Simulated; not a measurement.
# C₂H₆FNOSi: an energy map over angle H12–O6–Si5 and dihedral C2–Si5–O6–H12

How does the energy of C₂H₆FNOSi, SMILES CC1(F)N[SiH]1O change over two coordinates at once? A grid of runs gives the map.

The runs use an electronic-structure code; RKS PBE-D4/def2-SVP.

## 1. Where the work starts

12 atoms, charge 0, spin multiplicity 1.

Atoms are counted from 1 here; the program's logs count them from 0.

Bond lengths: C1–C2 1.511 Å, C1–H7 1.113 Å, C1–H8 1.107 Å, C1–H9 1.108 Å, C2–F3 1.410 Å, C2–N4 1.442 Å, C2–Si5 1.887 Å, N4–Si5 1.714 Å, N4–H10 1.025 Å, Si5–O6 1.672 Å, Si5–H11 1.490 Å, O6–H12 0.974 Å. Angles: C2–C1–H7 110.1°, C2–C1–H8 111.1°, C2–C1–H9 110.7°, H7–C1–H8 108.2°, H7–C1–H9 108.0°, H8–C1–H9 108.7°, C1–C2–F3 107.9°, C1–C2–N4 119.2°, C1–C2–Si5 131.8°, F3–C2–N4 113.2°, F3–C2–Si5 115.7°, N4–C2–Si5 60.2°, C2–N4–Si5 72.9°, C2–N4–H10 126.5°, Si5–N4–H10 155.1°, C2–Si5–N4 46.9°, C2–Si5–O6 130.4°, C2–Si5–H11 122.1° and more.

Coordinates:

```mol
C2H6FNOSi
  3D, bonds by distance, orders not assigned

 12 12  0  0  0  0  0  0  0  0999 V2000
    1.3686    0.0908   -0.9299 C   0  0
    0.5147    0.3871    0.2808 C   0  0
    1.3035    1.1044    1.2037 F   0  0
   -0.7983    0.9533    0.0934 N   0  0
   -0.9944   -0.4873    1.0010 Si  0  0
   -1.9036   -1.7544    0.3986 O   0  0
    1.6784    1.0405   -1.4198 H   0  0
    0.8132   -0.5160   -1.6703 H   0  0
    2.2855   -0.4576   -0.6375 H   0  0
   -1.0133    1.9179   -0.1767 H   0  0
   -1.2872   -0.4882    2.4620 H   0  0
   -1.8903   -1.8457   -0.5712 H   0  0
  1  2  8  0
  1  7  8  0
  1  8  8  0
  1  9  8  0
  2  3  8  0
  2  4  8  0
  2  5  8  0
  4  5  8  0
  4 10  8  0
  5  6  8  0
  5 11  8  0
  6 12  8  0
M  END
```

This geometry comes from a loose relaxation at PBE in a small basis, which is not shown.

## 3. Setting up the map

- angle H12–O6–Si5: 9 values from 89.8 to 139.8 °
- dihedral C2–Si5–O6–H12: 10 values from −180 to 144 °, periodic

Nothing else is relaxed (all other coordinates rigid). Energies count from the relaxed molecule at the same level. Points are written as (first, second).

(The set-up runs are not shown.)

## 4. Grid point (114.8°, −36°)

Input file input.yaml:

```yaml
crystal:
  periodic: [false, false, false]
  atoms:
    - { symbol: C, position_ang: [1.366226, 0.089322, -0.928598] }
    - { symbol: C, position_ang: [0.514522, 0.388432, 0.283152] }
    - { symbol: F, position_ang: [1.307885, 1.104777, 1.203149] }
    - { symbol: "N", position_ang: [-0.797482, 0.956453, 0.098535] }
    - { symbol: Si, position_ang: [-0.994661, -0.486085, 1.002354] }
    - { symbol: O, position_ang: [-1.900138, -1.754751, 0.39633] }
    - { symbol: H, position_ang: [1.67663, 1.039117, -1.41766] }
    - { symbol: H, position_ang: [0.807874, -0.516026, -1.668175] }
    - { symbol: H, position_ang: [2.28342, -0.460076, -0.639096] }
    - { symbol: H, position_ang: [-1.015239, 1.916652, -0.185172] }
    - { symbol: H, position_ang: [-1.2883, -0.490916, 2.462999] }
    - { symbol: H, position_ang: [-2.011037, -1.751911, -0.571546] }
basis:
  gaussian: { orbitals: def2-SVP }
hamiltonian:
  xc: pbe
  dispersion: d4
output:
  forces: true
```

On the command line:

```sh
$ dft run input.yaml --threads 1 --pin off --max-ram 2560MiB --backend cpu --events-out ev --progress --plain --runs-dir out
```

The session goes on with these runs: all other points of the grid.

**Question.** What will these runs give? Wanted: lowest point; highest computed point; largest force on an atom.

The runs gave:

| quantity | value |
| --- | --- |
| lowest point | (114.8°, −36°), 0.44 kJ/mol |
| highest computed point | (89.8°, −108°), 40.7 kJ/mol above the lowest |
| largest force on an atom (eV/Å) | 0.08 at (114.8°, −36°) to 1.60 at (89.8°, −72°); 0.08 at the lowest point |
| time for the whole task | 10 min on 1 thread, shared host |

What this shows: The lowest computed point is at (114.8°, −36°), 0.44 kJ/mol from the relaxed molecule at the same level. There is a further well near (114.8°, 144°) (10.0 kJ/mol above the lowest at that grid point). The highest computed point, (89.8°, −108°), lies 40.7 kJ/mol above the lowest. On the interpolated surface the easiest way out of the lowest well to the well at (114.8°, 144°) passes a barrier of about 16 kJ/mol. Round the minimum the two coordinates are nearly uncoupled.

Hardware for the timed run behind this: one thread of Arm Neoverse V2. The machine was shared, and the program was a development build.
